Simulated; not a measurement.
**GaSb: a sweep of the k mesh**

How much do the results for GaSb depend on the k mesh?

Program: an electronic-structure code. Level of theory: DFT PBE, with the methods named in each step. These are calculated values, not measurements.

### 1 The system as given

It takes space group Fm-3m (No. 225, cubic). The conventional cell has a = 5.801 Å, b = 5.801 Å, c = 5.801 Å, α = 90.00°, β = 90.00°, γ = 90.00°. Ga (site symmetry m-3m) has 6 Sb at 2.90 Å as nearest neighbours. Around Sb (site symmetry m-3m) lie 6 Ga at 2.90 Å.

Coordinates:

```xyz
2
Lattice="0.0000 2.9005 2.9005 2.9005 0.0000 2.9005 2.9005 2.9005 0.0000" Properties=species:S:1:pos:R:3 pbc="T T T"
Ga    0.0000    0.0000    0.0000
Sb    2.9005    2.9005    2.9005
```

The structure (rocksalt type) was typed from a prototype and relaxed by PAW; whether it is the ground state wasn't tested.

Atoms are numbered in the order of the input: Ga1, Sb2.

### 2 With k mesh [3, 3, 3]

Input file input.yaml:

```yaml
crystal:
  lattice:
    - [0.0, 2.9004533006, 2.9004533006]
    - [2.9004533006, 0.0, 2.9004533006]
    - [2.9004533006, 2.9004533006, 0.0]
  atoms:
    - { symbol: Ga, position: [0.0, 0.0, 0.0] }
    - { symbol: Sb, position: [0.5, 0.5, 0.5] }
kpoints:
  mp_grid: { grid: [3, 3, 3] }
scf:
  occupations: { method: fermi_dirac, width: 0.05 }
hamiltonian:
  xc: pbe
  pseudopotentials: { kind: all_electron, lapw: { basis_error: 0.0005 } }
output:
  forces: true
  stress: true
  eigenvalues: true
```

Output, shortened:

```text
LAPW: plane waves up to 7.924 Å⁻¹, error target 5.0e-4 eV per atom; small_component_spin mean_spin; Ga in spheres of 1.425 Å, 21 of its electrons in bands, Dirac shells []; Sb in spheres of 1.476 Å, 23 of its electrons in bands, Dirac shells []
[...]
Pseudopotentials: kind: all_electron
Pseudopotential: Ga, LAPW, valence charge 21, Koelling and Harmon's equation, gaussian nucleus
Pseudopotential: Sb, LAPW, valence charge 23, Koelling and Harmon's equation, gaussian nucleus
Functional definition: PBE
[...]
Crystal: 2 atoms, lattice volume = 48.801 Å³
Basis set: ecut = 239.22912836300767 eV, 411 PW (Γ), exchange–correlation at level 2
Bands: 27, of which v1, the nominal top of the filled ones, is band 22 counted from 1 (21 counted from 0)
Symmetry: 48 space group operations
Space group: Fm-3m (ITA 225), of the structure as read, at distance tolerance 3.7e-5 Å
k-points: 4 of 27
[...]
SCF iter   1: F=—  HF=-229267.489405 eV  |F-HF|=—  |Δ(HF+E_count)|=         —  Δρ=8.90e-3  dr2=4.47e-2  ethr=1.01e-4  ⟨swp⟩=3.0  Hψ=714  notcnv=0
[...]
SCF iter   7: F=-229267.467519 eV  HF=-229267.467519 eV  |F-HF|=8.67e-9  |Δ(HF+E_count)|=   8.20e-8  Δρ=2.65e-6  dr2=2.62e-9  ethr=1.66e-10  ⟨swp⟩=3.0  Hψ=327  notcnv=0
[...]
SCF converged after 7 iterations
Free energy (F): -229267.467519 eV
[...]
E sigma→0 (E₀):  -229267.454987 eV
Entropy (-TS):   -0.025065 eV (-12.533 meV/atom)
Fermi energy:    12.087738 eV
[...]
--- Forces (eV/Å), atoms counted from 1 ---
  atom   1  Ga    -0.00000000     0.00000000     0.00000000
  atom   2  Sb     0.00000000    -0.00000000     0.00000000
[...]
--- Stress (GPa, compression-positive) ---
        3.531469       0.000000      -0.000000
        0.000000       3.531469      -0.000000
       -0.000000      -0.000000       3.531469
  P = ⅓ Tr σ = 3.5315 GPa (35.315 kbar)
--- Band table (eV) ---
[...]
```

Run time: 2.6 s. Hardware: 1 thread, shared host.

Read from it: pressure 3.53 GPa; no gap.

### 3 With k mesh [3, 3, 3], PAW files

input.yaml, as its differences from that of step 2:

```diff
@@ -14,3 +14,3 @@
   xc: pbe
-  pseudopotentials: { kind: all_electron, lapw: { basis_error: 0.0005 } }
+  pseudopotentials: { kind: paw }
 output:
@@ -19 +19,2 @@
   eigenvalues: true
+  efg: { contact_densities: true }
```

Output, shortened:

```text
Sb: output.efg is read without spin–orbit coupling, which moves field gradients at and beside such atoms by some per cent and up to a factor of two; PAW files take it under magnetization.noncollinear and magnetization.spin_orbit
[...]
Pseudopotentials: kind: paw
Pseudopotential: Ga, paw, valence charge 13, recommended cutoff 420 eV (normal)
Pseudopotential: Sb, paw, valence charge 15, recommended cutoff 420 eV (normal)
[... 1 set-up line as earlier in the session ...]
[...]
Crystal: 2 atoms, lattice volume = 48.801 Å³
Basis set: ecut = 420 eV, 941 PW (Γ), exchange–correlation on 60×60×60 points (8 copies of the dense FFT grid, shifted against one another)
Bands: 18, of which v1, the nominal top of the filled ones, is band 14 counted from 1 (13 counted from 0)
[... 2 set-up lines as earlier in the session ...]
k-points: 4 of 27
[...]
--- Forces (eV/Å), atoms counted from 1 ---
  atom   1  Ga    -0.00000000     0.00000000    -0.00000000
  atom   2  Sb     0.00000000    -0.00000000     0.00000000
[...]
--- Stress (GPa, compression-positive) ---
        3.512620       0.000000      -0.000000
       -0.000000       3.512620      -0.000000
        0.000000      -0.000000       3.512620
  P = ⅓ Tr σ = 3.5126 GPa (35.126 kbar)
--- PAW observables at the nuclei: V_zz in 10²¹ V/m², potentials from the cell's mean, atoms counted from 1 ---
  atom   1  Ga V_zz =    +0.000000   η = 0.0000   by run symmetry: forbidden
            electrostatic potential = -4133.803543 V   contact ρ = 187450.314617 e/Å³
  atom   2  Sb V_zz =    -0.000000   η = 0.0000   by run symmetry: forbidden
            electrostatic potential = -8409.327055 V   contact ρ = 1350126.310533 e/Å³
--- Band table (eV) ---
  k-point 0: bands = ["-19.4512", "-19.4512", "-19.4412", "-19.4412", "-19.4412", "-4.7984", "-4.7984", "-4.7782", "-4.7782", "-4.7782", "-2.1614", "9.3873", "9.7391", "9.7391", "9.7391", "15.8158", "15.8158", "15.8158"]
[...]
```

Run time: 2.6 s. Hardware: 1 thread, shared host.

In short: pressure 3.51 GPa; no gap.

### 4 With k mesh [5, 5, 5]

input.yaml, as its differences from that of step 3:

```diff
@@ -9,3 +9,3 @@
 kpoints:
-  mp_grid: { grid: [3, 3, 3] }
+  mp_grid: { grid: [5, 5, 5] }
 scf:
@@ -14,3 +14,3 @@
   xc: pbe
-  pseudopotentials: { kind: paw }
+  pseudopotentials: { kind: all_electron, lapw: { basis_error: 0.0005 } }
 output:
@@ -19,2 +19 @@
   eigenvalues: true
-  efg: { contact_densities: true }
```

Output, shortened:

```text
LAPW: plane waves up to 7.924 Å⁻¹, error target 5.0e-4 eV per atom; small_component_spin mean_spin; Ga in spheres of 1.425 Å, 21 of its electrons in bands, Dirac shells []; Sb in spheres of 1.476 Å, 23 of its electrons in bands, Dirac shells []
[...]
[... 4 set-up lines as earlier in the session ...]
[...]
Crystal: 2 atoms, lattice volume = 48.801 Å³
Basis set: ecut = 239.22912836300767 eV, 411 PW (Γ), exchange–correlation at level 2
Bands: 27, of which v1, the nominal top of the filled ones, is band 22 counted from 1 (21 counted from 0)
[... 2 set-up lines as earlier in the session ...]
k-points: 10 of 125
[...]
SCF iter   1: F=—  HF=-229267.954813 eV  |F-HF|=—  |Δ(HF+E_count)|=         —  Δρ=8.89e-3  dr2=2.22e-2  ethr=4.96e-5  ⟨swp⟩=3.0  Hψ=1842  notcnv=0
[...]
SCF iter   7: F=-229267.942891 eV  HF=-229267.942891 eV  |F-HF|=1.66e-8  |Δ(HF+E_count)|=   1.86e-7  Δρ=3.75e-6  dr2=4.94e-9  ethr=2.73e-10  ⟨swp⟩=3.0  Hψ=830  notcnv=0
[...]
SCF converged after 7 iterations
Free energy (F): -229267.942891 eV
[...]
E sigma→0 (E₀):  -229267.938676 eV
Entropy (-TS):   -0.008429 eV (-4.215 meV/atom)
Fermi energy:    12.130350 eV
[...]
--- Forces (eV/Å), atoms counted from 1 ---
  atom   1  Ga    -0.00000000     0.00000000    -0.00000000
  atom   2  Sb     0.00000000    -0.00000000     0.00000000
[...]
--- Stress (GPa, compression-positive) ---
        0.244526      -0.000000      -0.000000
       -0.000000       0.244526      -0.000000
       -0.000000      -0.000000       0.244526
  P = ⅓ Tr σ = 0.2445 GPa (2.445 kbar)
--- Band table (eV; the first three rows and the last of 10) ---
[...]
```

Run time: 4.2 s. Hardware: 1 thread, shared host.

Read from it: pressure 0.24 GPa; no gap.

### 5 With k mesh [5, 5, 5], PAW files

input.yaml, as its differences from that of step 4:

```diff
@@ -14,3 +14,3 @@
   xc: pbe
-  pseudopotentials: { kind: all_electron, lapw: { basis_error: 0.0005 } }
+  pseudopotentials: { kind: paw }
 output:
@@ -19 +19,2 @@
   eigenvalues: true
+  efg: { contact_densities: true }
```

Output, shortened:

```text
Sb: output.efg is read without spin–orbit coupling, which moves field gradients at and beside such atoms by some per cent and up to a factor of two; PAW files take it under magnetization.noncollinear and magnetization.spin_orbit
[...]
[... 4 set-up lines as earlier in the session ...]
[...]
Crystal: 2 atoms, lattice volume = 48.801 Å³
Basis set: ecut = 420 eV, 941 PW (Γ), exchange–correlation on 60×60×60 points (8 copies of the dense FFT grid, shifted against one another)
Bands: 18, of which v1, the nominal top of the filled ones, is band 14 counted from 1 (13 counted from 0)
[... 2 set-up lines as earlier in the session ...]
k-points: 10 of 125
[...]
  atom   1  Ga    -0.00000000     0.00000000    -0.00000000
  atom   2  Sb     0.00000000     0.00000000     0.00000000
[...]
--- Stress (GPa, compression-positive) ---
        0.228648      -0.000000      -0.000000
       -0.000000       0.228648      -0.000000
        0.000000       0.000000       0.228648
  P = ⅓ Tr σ = 0.2286 GPa (2.286 kbar)
--- PAW observables at the nuclei: V_zz in 10²¹ V/m², potentials from the cell's mean, atoms counted from 1 ---
  atom   1  Ga V_zz =    +0.000000   η = 0.0000   by run symmetry: forbidden
            electrostatic potential = -4133.489891 V   contact ρ = 187438.928100 e/Å³
  atom   2  Sb V_zz =    -0.000000   η = 0.0000   by run symmetry: forbidden
            electrostatic potential = -8409.482540 V   contact ρ = 1350109.572969 e/Å³
--- Band table (eV; the first three rows and the last of 10) ---
  k-point 0: bands = ["-19.2943", "-19.2943", "-19.2854", "-19.2854", "-19.2854", "-5.0505", "-5.0505", "-5.0324", "-5.0324", "-5.0324", "-2.1303", "9.3583", "9.7649", "9.7649", "9.7649", "15.7878", "15.7878", "15.7878"]
[...]
```

Run time: 2.8 s. Hardware: 1 thread, shared host.

This run gives: pressure 0.23 GPa; no gap.

### 6 With k mesh [8, 8, 8]

input.yaml, as its differences from that of step 5:

```diff
@@ -9,3 +9,3 @@
 kpoints:
-  mp_grid: { grid: [5, 5, 5] }
+  mp_grid: { grid: [8, 8, 8] }
 scf:
@@ -14,3 +14,3 @@
   xc: pbe
-  pseudopotentials: { kind: paw }
+  pseudopotentials: { kind: all_electron, lapw: { basis_error: 0.0005 } }
 output:
@@ -19,2 +19 @@
   eigenvalues: true
-  efg: { contact_densities: true }
```

Output, shortened:

```text
LAPW: plane waves up to 7.924 Å⁻¹, error target 5.0e-4 eV per atom; small_component_spin mean_spin; Ga in spheres of 1.425 Å, 21 of its electrons in bands, Dirac shells []; Sb in spheres of 1.476 Å, 23 of its electrons in bands, Dirac shells []
[...]
[... 4 set-up lines as earlier in the session ...]
[...]
Crystal: 2 atoms, lattice volume = 48.801 Å³
Basis set: ecut = 239.22912836300767 eV, 411 PW (Γ), exchange–correlation at level 2
Bands: 27, of which v1, the nominal top of the filled ones, is band 22 counted from 1 (21 counted from 0)
[... 2 set-up lines as earlier in the session ...]
k-points: 29 of 512
[...]
SCF iter   1: F=—  HF=-229267.994955 eV  |F-HF|=—  |Δ(HF+E_count)|=         —  Δρ=9.05e-3  dr2=2.33e-2  ethr=5.23e-5  ⟨swp⟩=3.2  Hψ=5363  notcnv=0
[...]
SCF iter   7: F=-229267.979503 eV  HF=-229267.979503 eV  |F-HF|=1.88e-8  |Δ(HF+E_count)|=   2.11e-7  Δρ=4.22e-6  dr2=5.99e-9  ethr=3.82e-10  ⟨swp⟩=3.0  Hψ=2393  notcnv=0
[...]
SCF converged after 7 iterations
Free energy (F): -229267.979503 eV
[...]
E sigma→0 (E₀):  -229267.977428 eV
Entropy (-TS):   -0.004151 eV (-2.076 meV/atom)
Fermi energy:    11.944693 eV
[...]
--- Forces (eV/Å), atoms counted from 1 ---
  atom   1  Ga    -0.00000000    -0.00000000     0.00000000
  atom   2  Sb     0.00000000    -0.00000000    -0.00000000
[...]
--- Stress (GPa, compression-positive) ---
        0.098638      -0.000000       0.000000
       -0.000000       0.098638       0.000000
        0.000000       0.000000       0.098638
  P = ⅓ Tr σ = 0.0986 GPa (0.986 kbar)
--- Band table (eV; the first three rows and the last of 29) ---
[...]
```

Run time: 9.4 s. Hardware: 1 thread, shared host.

This run gives: pressure 0.10 GPa; no gap.

### 7 With k mesh [8, 8, 8], PAW files

input.yaml, as its differences from that of step 6:

```diff
@@ -14,3 +14,3 @@
   xc: pbe
-  pseudopotentials: { kind: all_electron, lapw: { basis_error: 0.0005 } }
+  pseudopotentials: { kind: paw }
 output:
@@ -19 +19,2 @@
   eigenvalues: true
+  efg: { contact_densities: true }
```

Output, shortened:

```text
Sb: output.efg is read without spin–orbit coupling, which moves field gradients at and beside such atoms by some per cent and up to a factor of two; PAW files take it under magnetization.noncollinear and magnetization.spin_orbit
[...]
[... 4 set-up lines as earlier in the session ...]
[...]
Crystal: 2 atoms, lattice volume = 48.801 Å³
Basis set: ecut = 420 eV, 941 PW (Γ), exchange–correlation on 60×60×60 points (8 copies of the dense FFT grid, shifted against one another)
Bands: 18, of which v1, the nominal top of the filled ones, is band 14 counted from 1 (13 counted from 0)
[... 2 set-up lines as earlier in the session ...]
k-points: 29 of 512
[...]
  atom   1  Ga    -0.00000000     0.00000000    -0.00000000
  atom   2  Sb     0.00000000    -0.00000000    -0.00000000
[...]
--- Stress (GPa, compression-positive) ---
        0.084006       0.000000      -0.000000
       -0.000000       0.084006       0.000000
       -0.000000       0.000000       0.084006
  P = ⅓ Tr σ = 0.0840 GPa (0.840 kbar)
--- PAW observables at the nuclei: V_zz in 10²¹ V/m², potentials from the cell's mean, atoms counted from 1 ---
  atom   1  Ga V_zz =    -0.000000   η = 0.0000   by run symmetry: forbidden
            electrostatic potential = -4133.374707 V   contact ρ = 187436.532499 e/Å³
  atom   2  Sb V_zz =    -0.000000   η = 0.0000   by run symmetry: forbidden
            electrostatic potential = -8409.576649 V   contact ρ = 1350109.540292 e/Å³
--- Band table (eV; the first three rows and the last of 29) ---
  k-point 0: bands = ["-19.2129", "-19.2129", "-19.2033", "-19.2033", "-19.2033", "-5.1501", "-5.1501", "-5.1327", "-5.1327", "-5.1327", "-2.1174", "9.3453", "9.7770", "9.7770", "9.7770", "15.7757", "15.7757", "15.7757"]
[...]
```

It took 3.6 s on 1 thread, shared host.

Read from it: pressure 0.08 GPa; no gap.

### 8 With k mesh [14, 14, 14]

input.yaml, as its differences from that of step 7:

```diff
@@ -9,3 +9,3 @@
 kpoints:
-  mp_grid: { grid: [8, 8, 8] }
+  mp_grid: { grid: [14, 14, 14] }
 scf:
@@ -14,3 +14,3 @@
   xc: pbe
-  pseudopotentials: { kind: paw }
+  pseudopotentials: { kind: all_electron, lapw: { basis_error: 0.0005 } }
 output:
@@ -19,2 +19 @@
   eigenvalues: true
-  efg: { contact_densities: true }
```

Output, shortened:

```text
LAPW: plane waves up to 7.924 Å⁻¹, error target 5.0e-4 eV per atom; small_component_spin mean_spin; Ga in spheres of 1.425 Å, 21 of its electrons in bands, Dirac shells []; Sb in spheres of 1.476 Å, 23 of its electrons in bands, Dirac shells []
[...]
[... 4 set-up lines as earlier in the session ...]
[...]
Crystal: 2 atoms, lattice volume = 48.801 Å³
Basis set: ecut = 239.22912836300767 eV, 411 PW (Γ), exchange–correlation at level 2
Bands: 27, of which v1, the nominal top of the filled ones, is band 22 counted from 1 (21 counted from 0)
[... 2 set-up lines as earlier in the session ...]
k-points: 104 of 2744
[...]
SCF iter   1: F=—  HF=-229267.972746 eV  |F-HF|=—  |Δ(HF+E_count)|=         —  Δρ=9.13e-3  dr2=2.38e-2  ethr=5.34e-5  ⟨swp⟩=3.1  Hψ=19228  notcnv=0
[...]
SCF iter   9: F=-229267.957328 eV  HF=-229267.957328 eV  |F-HF|=9.43e-9  |Δ(HF+E_count)|=   3.09e-8  Δρ=5.32e-6  dr2=1.30e-8  ethr=4.01e-10  ⟨swp⟩=2.0  Hψ=8223  notcnv=0
[...]
SCF converged after 9 iterations
Free energy (F): -229267.957328 eV
[...]
E sigma→0 (E₀):  -229267.952500 eV
Entropy (-TS):   -0.009654 eV (-4.827 meV/atom)
Fermi energy:    12.053019 eV
[...]
--- Forces (eV/Å), atoms counted from 1 ---
  atom   1  Ga    -0.00000000     0.00000000     0.00000000
  atom   2  Sb     0.00000000    -0.00000000    -0.00000000
[...]
--- Stress (GPa, compression-positive) ---
       -0.047079      -0.000000       0.000000
       -0.000000      -0.047079       0.000000
        0.000000       0.000000      -0.047079
  P = ⅓ Tr σ = -0.0471 GPa (-0.471 kbar)
--- Band table (eV; the first three rows and the last of 104) ---
[...]
```

Wall time 35 s (1 thread, shared host).

Read from it: pressure -0.05 GPa; no gap.

### 9 With k mesh [14, 14, 14], PAW files

input.yaml, as its differences from that of step 8:

```diff
@@ -14,3 +14,3 @@
   xc: pbe
-  pseudopotentials: { kind: all_electron, lapw: { basis_error: 0.0005 } }
+  pseudopotentials: { kind: paw }
 output:
@@ -19 +19,2 @@
   eigenvalues: true
+  efg: { contact_densities: true }
```

Output, shortened:

```text
Sb: output.efg is read without spin–orbit coupling, which moves field gradients at and beside such atoms by some per cent and up to a factor of two; PAW files take it under magnetization.noncollinear and magnetization.spin_orbit
[...]
[... 4 set-up lines as earlier in the session ...]
[...]
Crystal: 2 atoms, lattice volume = 48.801 Å³
Basis set: ecut = 420 eV, 941 PW (Γ), exchange–correlation on 60×60×60 points (8 copies of the dense FFT grid, shifted against one another)
Bands: 18, of which v1, the nominal top of the filled ones, is band 14 counted from 1 (13 counted from 0)
[... 2 set-up lines as earlier in the session ...]
k-points: 104 of 2744
[...]
  atom   1  Ga    -0.00000000    -0.00000000    -0.00000000
  atom   2  Sb     0.00000000     0.00000000     0.00000000
[...]
--- Stress (GPa, compression-positive) ---
       -0.060776       0.000000       0.000000
        0.000000      -0.060776       0.000000
       -0.000000      -0.000000      -0.060776
  P = ⅓ Tr σ = -0.0608 GPa (-0.608 kbar)
--- PAW observables at the nuclei: V_zz in 10²¹ V/m², potentials from the cell's mean, atoms counted from 1 ---
  atom   1  Ga V_zz =    +0.000000   η = 0.0000   by run symmetry: forbidden
            electrostatic potential = -4133.372917 V   contact ρ = 187436.223479 e/Å³
  atom   2  Sb V_zz =    -0.000000   η = 0.0000   by run symmetry: forbidden
            electrostatic potential = -8409.566618 V   contact ρ = 1350107.077756 e/Å³
--- Band table (eV; the first three rows and the last of 104) ---
  k-point 0: bands = ["-19.2188", "-19.2188", "-19.2093", "-19.2093", "-19.2093", "-5.1501", "-5.1501", "-5.1328", "-5.1328", "-5.1328", "-2.1183", "9.3447", "9.7758", "9.7758", "9.7758", "15.7755", "15.7755", "15.7755"]
[...]
```

Run time: 7.5 s. Hardware: 1 thread, shared host.

Result: pressure -0.06 GPa; no gap.

### 10 All runs together

| k mesh | energy from the last row of the method (meV/atom) | pressure (GPa) | SCF cycles | time |
| --- | --- | --- | --- | --- |
| 3×3×3, LAPW | 248.76 | 3.53 | 7 | 2.6 s |
| 3×3×3, PAW | 248.38 | 3.51 | 6 | 2.6 s |
| 5×5×5, LAPW | 6.91 | 0.24 | 7 | 4.2 s |
| 5×5×5, PAW | 6.85 | 0.23 | 6 | 2.8 s |
| 8×8×8, LAPW | -12.46 | 0.10 | 7 | 9.4 s |
| 8×8×8, PAW | -12.49 | 0.08 | 6 | 3.6 s |
| 14×14×14, LAPW | 0.00 | -0.05 | 9 | 35 s |
| 14×14×14, PAW | 0.00 | -0.06 | 8 | 7.5 s |

Energies are those extrapolated to zero smearing.

### 11 What came out

| quantity | value |
| --- | --- |
| energy error of the loosest run (LAPW) | 248.8 meV/atom |
| within 1 meV/atom from | no run before the tightest |
| pressure, lowest to highest (LAPW) | -0.05 to 3.53 GPa |

**Reading.** The loosest usable run is off by 248.8 meV/atom from the tightest; even the run before the tightest is more than 1 meV/atom away, so the sweep hasn't shown convergence. Without a gap the Fermi surface must be resolved, so the energy converges slowly and unevenly with the mesh. The pressure spans 3.58 GPa (LAPW). The tightest run took 35 s against 2.6 s for the loosest. Spin-orbit coupling is left out; with elements this heavy it shifts bands and gaps by tenths of an eV or more.
